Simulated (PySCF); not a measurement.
# NiBr₆ (-2): ligand-field states, part 2 of 3

PySCF 2.14.0. Atoms count from 0.

### 4 Ligand-field states: state-averaged CASSCF (polar angle and twist at [59, 60]°) in water

Job settings and geometry (Å):

```
{"job": {"kind": "lf", "basis": {"metal": "x2c-TZVPall", "ligand": "x2c-SVPall"}, "nevpt": true, "solvent": "water", "reuse": true}, "charge": -2, "metal": "Ni", "open_shell": "d6"}
Ni     0.000000     0.000000     0.000000
Br     1.737049    -1.002886     1.205189
Br     0.000000     2.005771     1.205189
Br    -1.737049    -1.002886     1.205189
Br     1.737049     1.002886    -1.205189
Br    -1.737049     1.002886    -1.205189
Br    -0.000000    -2.005771    -1.205189
```

Level: state-averaged CASSCF of the metal d shell, SC-NEVPT2 on the averaged canonical orbitals, state-interaction spin-orbit coupling.

Log:

```text
basis functions 240, electrons 240, active (6e, 5o)
start from the orbitals of the previous structure
stage 1: DIIS on the effective Fock matrix, level shift 0.30
cycle   1  E = -17134.6025111713  dE = -1.713e+04  max|g| = 5.105e+00
cycle   2  E = -17141.7604740517  dE = -7.158e+00  max|g| = 7.698e-01
cycle   3  E = -17142.3335924729  dE = -5.731e-01  max|g| = 3.083e-01
cycle   4  E = -17142.0442691059  dE =  2.893e-01  max|g| = 5.425e-01
cycle   5  E = -17142.5104779103  dE = -4.662e-01  max|g| = 2.362e-01
cycle   6  E = -17141.9502211909  dE =  5.603e-01  max|g| = 6.421e-01
cycle   7  E = -17141.1274183716  dE =  8.228e-01  max|g| = 9.828e-01
cycle   8  E = -17140.1364669998  dE =  9.910e-01  max|g| = 1.340e+00
cycle   9  E = -17138.3145625206  dE =  1.822e+00  max|g| = 1.867e+00
cycle  10  E = -17137.5070306447  dE =  8.075e-01  max|g| = 2.134e+00
...
cycle  31  E = -17143.0447768615  dE = -1.638e-04  max|g| = 3.102e-03
cycle  32  E = -17143.0448117469  dE = -3.489e-05  max|g| = 1.123e-03
cycle  33  E = -17143.0448231160  dE = -1.137e-05  max|g| = 8.424e-04
cycle  34  E = -17143.0448299596  dE = -6.844e-06  max|g| = 9.378e-04
cycle  35  E = -17143.0448347169  dE = -4.757e-06  max|g| = 4.789e-04
cycle  36  E = -17143.0448362485  dE = -1.532e-06  max|g| = 1.370e-04
cycle  37  E = -17143.0448365159  dE = -2.673e-07  max|g| = 8.265e-05
cycle  38  E = -17143.0448365503  dE = -3.444e-08  max|g| = 4.655e-05
cycle  39  E = -17143.0448365586  dE = -8.309e-09  max|g| = 1.718e-05
cycle  40  E = -17143.0448365598  dE = -1.175e-09  max|g| = 1.036e-05
cycle  41  E = -17143.0448365600  dE = -1.564e-10  max|g| = 7.177e-06
converged average energy = -17143.0448365600

 mult deg   label        CASSCF/cm-1   NEVPT2/cm-1
   3   1   3A2g                0.0           0.0
   3   2   3Eg              1620.3       71480.1
   1   1   1A1g           -29990.4       94886.8
   3   1   3A1g           -87024.4      264898.9
   3   2   3Eg            -84947.7      270083.4
   1   2   1Eg            -87236.9      271922.3
   1   1   1A2g           -88011.2      273466.4
   3   2   3Eg            -88629.6      281695.5
   3   1   3A2g           -89527.3      282510.5
   1   2   1Eg            -78602.0      283404.7
   1   1   1A1g           -78721.7      302264.3
   3   2   3Eg            -96651.2      307998.9
   3   1   3A2g           -96387.4      316088.7
   1   1   1A1g           -83629.3      317170.4
   5   2   5Eg           -116151.7      320257.7
   5   1   5A1g          -117411.8      321873.0
   3   1   3A2g          -107107.8      324904.3
   3   2   3Eg           -107800.4      325049.8
   3   2   3Eg           -104790.2      325348.0
   3   1   3A1g          -104182.7      325858.6
   3   2   3Eg           -107191.1      326332.7
   1   2   1Eg           -103460.5      327540.4
   3   1   3A1g          -108541.8      327835.0
   1   2   1Eg            -91813.0      330761.6
   1   1   1A1g          -104221.3      331002.4
   3   1   3A2g           -98657.5      331637.7
   1   2   1Eg            -93546.9      335875.8
   1   1   1A2g           -91295.5      335910.3
   1   1   1A2g           -91028.9      335936.3
   3   2   3Eg            -97934.5      336279.8
   1   1   1A1g           -93146.4      338102.5
   3   2   3Eg            -98845.9      338287.9
   1   2   1Eg            -95148.9      338517.2
   1   1   1A1g           -93481.0      341058.0
   1   2   1Eg            -81337.0      342281.9
   1   2   1Eg            -82250.2      342696.3
   3   2   3Eg            -83097.4      346110.9
   5   2   5Eg            -92530.1      349197.1
   3   1   3A2g           -81262.6      354537.0
   1   1   1A1g           -69333.1      357862.2
   1   2   1Eg            -72939.6      357892.4
   1   1   1A1g           -54032.8      358402.6
   3   1   3A1g           -70195.4      363346.7
   3   2   3Eg            -68695.7      363399.7
   1   2   1Eg            -64098.0      363476.6
   1   1   1A2g           -64110.1      363792.3
   3   2   3Eg            -70724.9      363925.5
   3   2   3Eg            -69923.0      364072.5
   1   1   1A2g           -66197.5      364164.2
   1   2   1Eg            -66129.7      364233.7
   3   1   3A1g           -69655.6      364320.3
   1   1   1A1g           -65657.2      364407.9
   3   1   3A2g           -70360.8      364774.5
   1   1   1A1g           -47017.3      365374.2
   3   1   3A2g           -63879.9      365838.9
   1   1   1A2g           -49735.1      366376.8
   1   2   1Eg            -48988.4      366382.4
   3   1   3A1g           -53651.0      366417.4
   1   2   1Eg            -46399.8      366670.1
   3   1   3A2g           -52739.0      366879.8

spin-orbit levels / cm-1
      0.00  x1  3A2g 1.00
      2.52  x2  3A2g 1.00
  71148.55  x2  3Eg 1.00
  71486.81  x2  3Eg 1.00
  71820.77  x1  3Eg 1.00
  71823.37  x1  3Eg 1.00
  94891.33  x1  1A1g 1.00
 264879.04  x1  3A1g 1.00
 264879.09  x1  3A1g 1.00
 264883.36  x1  3A1g 1.00
 269872.64  x1  3Eg 0.98
 269872.72  x1  3Eg 0.98
 270064.66  x1  3Eg 0.99
 270064.80  x1  3Eg 0.99
 270238.46  x1  3Eg 0.99
 270240.47  x1  3Eg 1.00
 271986.00  x1  1Eg 0.97 3Eg 0.03
 271986.13  x1  1Eg 0.97 3Eg 0.03
 273497.27  x1  1A2g 0.99
 281618.28  x1  3Eg 0.97
 281618.42  x1  3Eg 0.97
 281692.91  x1  3Eg 0.99
 281692.99  x1  3Eg 1.00
 281732.51  x1  3Eg 1.00
 281738.13  x1  3Eg 1.00
 282502.43  x1  3A2g 0.98
 282502.63  x1  3A2g 0.98
 282512.35  x1  3A2g 1.00
 283484.21  x1  1Eg 0.95 3Eg 0.03
 283484.42  x1  1Eg 0.95 3Eg 0.03
```

Run time: 1.7 min. Hardware: 1 thread of Arm Neoverse V2, shared host; peak memory 0.78 GiB.

Warnings kept with the result: an active orbital is not mainly the metal shell.

An active orbital is only 37 % metal, under the run's own bar for a metal shell, so levels, ζ, ground spin and magnetism of this run may not be those of the metal's shell and are not read here.

### 5 Ligand-field states: state-averaged CASSCF (polar angle and twist at [54.7356, 45]°) in water

Job settings and geometry (Å):

```
{"job": {"kind": "lf", "basis": {"metal": "x2c-TZVPall", "ligand": "x2c-SVPall"}, "nevpt": true, "solvent": "water", "reuse": true}, "charge": -2, "metal": "Ni", "open_shell": "d6"}
Ni     0.000000     0.000000     0.000000
Br     1.765166    -0.731156     1.351000
Br    -0.249384     1.894256     1.351000
Br    -1.515782    -1.163101     1.351000
Br     1.765166     0.731156    -1.351000
Br    -1.515782     1.163101    -1.351000
Br    -0.249384    -1.894256    -1.351000
```

Level: state-averaged CASSCF of the metal d shell, SC-NEVPT2 on the averaged canonical orbitals, state-interaction spin-orbit coupling.

Log:

```text
basis functions 240, electrons 240, active (6e, 5o)
start from the orbitals of the previous structure
stage 1: DIIS on the effective Fock matrix, level shift 0.30
cycle   1  E = -17134.6518771319  dE = -1.713e+04  max|g| = 2.681e+00
cycle   2  E = -17141.7084652523  dE = -7.057e+00  max|g| = 5.278e-01
cycle   3  E = -17142.7680169730  dE = -1.060e+00  max|g| = 1.700e-01
cycle   4  E = -17142.6533361433  dE =  1.147e-01  max|g| = 7.050e-01
cycle   5  E = -17142.9562784675  dE = -3.029e-01  max|g| = 1.971e-01
cycle   6  E = -17142.9988600632  dE = -4.258e-02  max|g| = 1.570e-01
cycle   7  E = -17143.0060905152  dE = -7.230e-03  max|g| = 9.069e-02
cycle   8  E = -17142.7797009137  dE =  2.264e-01  max|g| = 5.065e-01
cycle   9  E = -17142.3214812311  dE =  4.582e-01  max|g| = 8.764e-01
cycle  10  E = -17142.0330168149  dE =  2.885e-01  max|g| = 1.050e+00
...
cycle 109  E = -17143.0767699217  dE = -6.702e-07  max|g| = 1.646e-04
cycle 110  E = -17143.0767709792  dE = -1.058e-06  max|g| = 2.584e-04
cycle 111  E = -17143.0767725620  dE = -1.583e-06  max|g| = 3.196e-04
cycle 112  E = -17143.0767739174  dE = -1.355e-06  max|g| = 1.235e-03
cycle 113  E = -17143.0767762434  dE = -2.326e-06  max|g| = 4.029e-04
cycle 114  E = -17143.0767782928  dE = -2.049e-06  max|g| = 6.269e-04
cycle 115  E = -17143.0767809546  dE = -2.662e-06  max|g| = 5.072e-04
cycle 116  E = -17143.0767823866  dE = -1.432e-06  max|g| = 2.538e-04
cycle 117  E = -17143.0767847477  dE = -2.361e-06  max|g| = 3.207e-04
cycle 119  E = -17143.0767853437  dE = -5.960e-07  max|g| = 9.333e-04
cycle 120  E = -17143.0767871734  dE = -1.830e-06  max|g| = 3.636e-04
not converged, last average energy = -17143.0767871734

 mult deg   label        CASSCF/cm-1   NEVPT2/cm-1
   1   1   1G                  0.0           0.0
   3   1   3F             -23352.4       31840.5
   1   1   1G             -14506.2       33055.2
   1   1   1D             -18479.4       64331.2
   1   1   1G             -69348.3       78549.8
   1   1   1S             -51010.5       89479.3
   1   1   1G             -75081.1      121819.7
   3   1   3F             -35405.5      129967.5
   1   1   1F             -78984.8      143352.8
   3   1   3F             -92681.4      149074.0
   3   1   3H             -97024.4      150194.4
   1   1   1D             -64654.0      155025.7
   3   1   3F             -83422.4      155523.2
   1   1   1G             -80407.2      155572.3
   5   1   5D            -110748.5      157745.4
   1   1   1G            -133829.5      158154.2
   3   1   3F             -94695.6      158212.0
   1   1   1D             -79840.5      160030.1
   3   1   3F             -66247.4      160914.7
   3   1   3G             -88293.9      161000.5
   3   1   3F             -68292.2      161835.8
   3   1   3P             -88100.1      161852.4
   3   1   3F             -64851.5      162745.7
   1   1   1G             -59112.4      164352.0
   3   1   3F             -76782.7      165406.5
   1   1   1G             -60696.1      165847.6
   1   1   1G             -83477.3      172615.4
   1   1   1G            -100067.9      174710.7
   1   1   1G             -60840.2      175274.8
   1   1   1G             -66359.7      176917.7
   1   1   1I             -88935.3      177287.9
   3   1   3P            -102059.0      179092.0
   1   1   1G             -15654.5      179837.8
   1   1   1G            -110829.1      181914.4
   3   1   3F            -122412.3      185189.4
   1   1   1G            -112318.2      185206.9
   3   1   3H            -123879.8      185405.8
   3   1   3G            -111214.1      186707.4
   1   1   1I            -119727.3      186872.4
   1   1   1D            -109784.0      186965.1
   3   1   3F            -114773.7      187195.8
   3   1   3F            -115800.6      187410.6
   3   1   3F            -127950.0      189526.0
   3   1   3H            -138568.5      190450.1
   3   1   3H            -126751.8      190749.4
   1   1   1I            -129429.8      191839.2
   3   1   3H            -131273.1      192078.8
   5   1   5D            -140872.1      192309.0
   1   1   1I            -127277.3      192932.1
   5   1   5D            -144086.1      193811.9
   1   1   1I            -123308.0      193862.1
   1   1   1G            -117767.8      194017.6
   3   1   3G            -128498.0      194596.4
   3   1   3G            -141937.9      195315.9
   1   1   1F            -126162.6      195364.7
   1   1   1G            -130490.1      195914.9
   1   1   1D            -113905.3      195944.7
   3   1   3F            -129864.1      195998.4
   3   1   3H            -130586.6      196991.2
   3   1   3H            -122878.0      197879.9

spin-orbit levels / cm-1
      0.00  x1  1G 1.00
  31839.96  x1  3F 1.00
  31839.98  x1  3F 1.00
  31840.20  x1  3F 1.00
  33054.63  x1  1G 1.00
  64329.19  x1  1D 1.00
  78549.34  x1  1G 1.00
  89474.90  x1  1S 1.00
 121813.83  x1  1G 1.00
 129960.66  x1  3F 1.00
 129962.26  x1  3F 1.00
 129963.14  x1  3F 1.00
 143351.22  x1  1F 1.00
 149064.52  x1  3F 1.00
 149069.21  x1  3F 1.00
 149070.39  x1  3F 1.00
 150168.20  x1  3H 1.00
 150190.62  x1  3H 1.00
 150190.92  x1  3H 1.00
 154997.28  x1  1D 0.96
 155475.53  x1  3F 0.62 1G 0.36
 155515.84  x1  3F 1.00
 155516.45  x1  3F 1.00
 155616.57  x1  1G 0.64 3F 0.36
 157736.82  x1  5D 0.98
 157737.57  x1  5D 0.99
 157738.39  x1  5D 0.98
 157741.14  x1  5D 1.00
 157741.21  x1  5D 1.00
 158134.02  x1  1G 0.91 3F 0.09
```

Run time: 4.3 min. Hardware: 1 thread of Arm Neoverse V2, shared host; peak memory 0.78 GiB.

Diagnosis: The run did not converge. Numbers from the part that failed are no properties of the molecule.

### 6 Ligand-field states: state-averaged CASSCF (polar angle and twist at [52, 30]°) in water

Job settings and geometry (Å):

```
{"job": {"kind": "lf", "basis": {"metal": "x2c-TZVPall", "ligand": "x2c-SVPall"}, "nevpt": true, "solvent": "water", "reuse": true}, "charge": -2, "metal": "Ni", "open_shell": "d6"}
Ni     0.000000     0.000000     0.000000
Br     1.781114    -0.477248     1.440648
Br    -0.477248     1.781114     1.440648
Br    -1.303866    -1.303866     1.440648
Br     1.781114     0.477248    -1.440648
Br    -1.303866     1.303866    -1.440648
Br    -0.477248    -1.781114    -1.440648
```

With the program's defaults for keys left out, this is: state-averaged CASSCF of the metal d shell, SC-NEVPT2 on the averaged canonical orbitals, state-interaction spin-orbit coupling.

Log:

```text
basis functions 240, electrons 240, active (6e, 5o)
start from the orbitals of the previous structure
stage 1: DIIS on the effective Fock matrix, level shift 0.30
cycle   1  E = -17135.4773357099  dE = -1.714e+04  max|g| = 2.009e+00
cycle   2  E = -17142.0219726501  dE = -6.545e+00  max|g| = 7.791e-01
cycle   3  E = -17142.4321782953  dE = -4.102e-01  max|g| = 1.615e-01
cycle   4  E = -17142.4698554212  dE = -3.768e-02  max|g| = 2.050e-01
cycle   5  E = -17142.6281852478  dE = -1.583e-01  max|g| = 1.762e-01
cycle   6  E = -17142.7343327208  dE = -1.061e-01  max|g| = 2.105e-01
cycle   7  E = -17142.6752210450  dE =  5.911e-02  max|g| = 3.487e-01
cycle   8  E = -17142.5333544436  dE =  1.419e-01  max|g| = 5.810e-01
cycle   9  E = -17142.3126426787  dE =  2.207e-01  max|g| = 7.511e-01
cycle  10  E = -17142.1323452984  dE =  1.803e-01  max|g| = 8.610e-01
...
cycle  84  E = -17143.0557552718  dE = -1.733e-07  max|g| = 1.143e-04
cycle  85  E = -17143.0557554060  dE = -1.342e-07  max|g| = 8.166e-05
cycle  86  E = -17143.0557554990  dE = -9.296e-08  max|g| = 4.542e-05
cycle  87  E = -17143.0557555638  dE = -6.488e-08  max|g| = 4.356e-05
cycle  88  E = -17143.0557556116  dE = -4.774e-08  max|g| = 5.771e-05
cycle  89  E = -17143.0557556427  dE = -3.108e-08  max|g| = 3.335e-05
cycle  90  E = -17143.0557556593  dE = -1.662e-08  max|g| = 1.323e-05
cycle  91  E = -17143.0557556659  dE = -6.625e-09  max|g| = 5.970e-05
cycle  92  E = -17143.0557556666  dE = -7.458e-10  max|g| = 8.381e-05
cycle  93  E = -17143.0557556739  dE = -7.218e-09  max|g| = 1.074e-05
cycle  94  E = -17143.0557556758  dE = -1.943e-09  max|g| = 6.911e-06
converged average energy = -17143.0557556758

 mult deg   label        CASSCF/cm-1   NEVPT2/cm-1
   1   1   1G                  0.0           0.0
   3   1   3F              -6245.2      414321.3
   3   1   3F              -2782.0     1130477.9
   1   1   1D             -31626.6     1133164.2
   1   1   1D               6377.7     1135350.6
   1   1   1G              16902.1     1137296.4
   3   1   3A2            -42497.6     1138202.0
   1   1   1D               6214.0     1140923.5
   1   1   1D             -28428.2     1152828.6
   1   1   1G             -21415.8     1169544.6
   3   1   3F             -45980.4     1174740.9
   1   1   1G             -39519.5     1178441.8
   1   1   1I             -46204.4     1196462.3
   1   1   1G             -43889.0     1203778.7
   3   1   3G             -53560.6     1206270.8
   3   1   3G             -53556.5     1206661.3
   1   1   1G             -43983.2     1207692.7
   3   1   3F             -54815.8     1209899.8
   3   1   3H             -57056.1     1210849.5
   1   1   1F             -45741.0     1211110.8
   1   1   1G             -37380.6     1211499.2
   3   1   3F             -56223.8     1217891.3
   5   1   5A1            -73254.9     1220280.3
   3   1   3A1            -38181.4     1222654.9
   3   1   3H             -35757.5     1225858.0
   1   1   1I             -48999.6     1226583.0
   3   1   3D             -34004.9     1228044.3
   1   1   1G             -29356.4     1231537.5
   1   1   1G             -26763.5     1233987.1
   3   1   3A2            -30114.0     1235167.0
   1   1   1G             -24845.6     1235509.4
   1   1   1G             -26030.2     1237530.5
   1   1   1G             -96307.5     1238176.4
   1   1   1D             -74788.0     1245385.1
   3   1   3F             -81177.4     1245769.9
   3   1   3H             -87004.3     1246269.2
   1   1   1I             -76274.7     1247412.0
   3   1   3F             -84890.8     1248795.7
   1   1   1G             -74165.6     1249071.9
   3   1   3F             -84354.7     1250273.0
   3   1   3H             -82447.6     1251105.2
   1   1   1I             -81450.9     1252183.7
   1   1   1D             -72296.2     1253900.7
   5   1   5D            -103232.8     1258459.8
   3   1   3G            -101454.6     1258605.7
   3   1   3H             -73719.0     1259273.0
   3   1   3F             -81704.7     1259410.2
   3   1   3P             -88166.1     1261159.3
   1   1   1I             -78862.1     1261589.9
   5   1   5D            -104856.4     1261861.3
   1   1   1I             -79499.6     1262148.3
   1   1   1G             -89358.5     1262579.1
   3   1   3G             -90644.3     1262977.8
   3   1   3G            -103190.0     1263014.4
   1   1   1F             -87145.3     1263453.2
   3   1   3D             -87960.7     1264926.0
   3   1   3H             -82308.5     1267074.6
   3   1   3G             -89615.6     1267260.4
   1   1   1I             -87169.9     1267382.3
   1   1   1G             -88990.4     1267623.8

spin-orbit levels / cm-1
      0.00  x1  1G 1.00
 414321.12  x1  3F 1.00
 414321.29  x1  3F 1.00
 414321.31  x1  3F 1.00
1130471.50  x1  3F 1.00
1130474.92  x1  3F 1.00
1130474.93  x1  3F 1.00
1133159.83  x1  1D 1.00
1135347.51  x1  1D 1.00
1137296.55  x1  1G 1.00
1138196.79  x1  3A2 1.00
1138197.10  x1  3A2 1.00
1138198.03  x1  3A2 1.00
1140920.17  x1  1D 1.00
1152824.34  x1  1D 1.00
1169489.62  x1  1G 0.99
1174736.84  x1  3F 1.00
1174737.11  x1  3F 1.00
1174788.15  x1  3F 0.99
1178434.14  x1  1G 1.00
1196459.87  x1  1I 1.00
1203773.74  x1  1G 1.00
1206265.23  x1  3G 1.00
1206265.88  x1  3G 1.00
1206269.53  x1  3G 1.00
1206639.10  x1  3G 0.99
1206658.95  x1  3G 1.00
1206659.90  x1  3G 1.00
1207691.72  x1  1G 1.00
1209895.63  x1  3F 1.00
```

It took 3.3 min on 1 thread of Arm Neoverse V2, shared host; peak memory 0.77 GiB.

Warnings kept with the result: an active orbital is not mainly the metal shell.

An active orbital is only 0 % metal, under the run's own bar for a metal shell, so levels, ζ, ground spin and magnetism of this run may not be those of the metal's shell and are not read here.

[end of part 2 of 3]
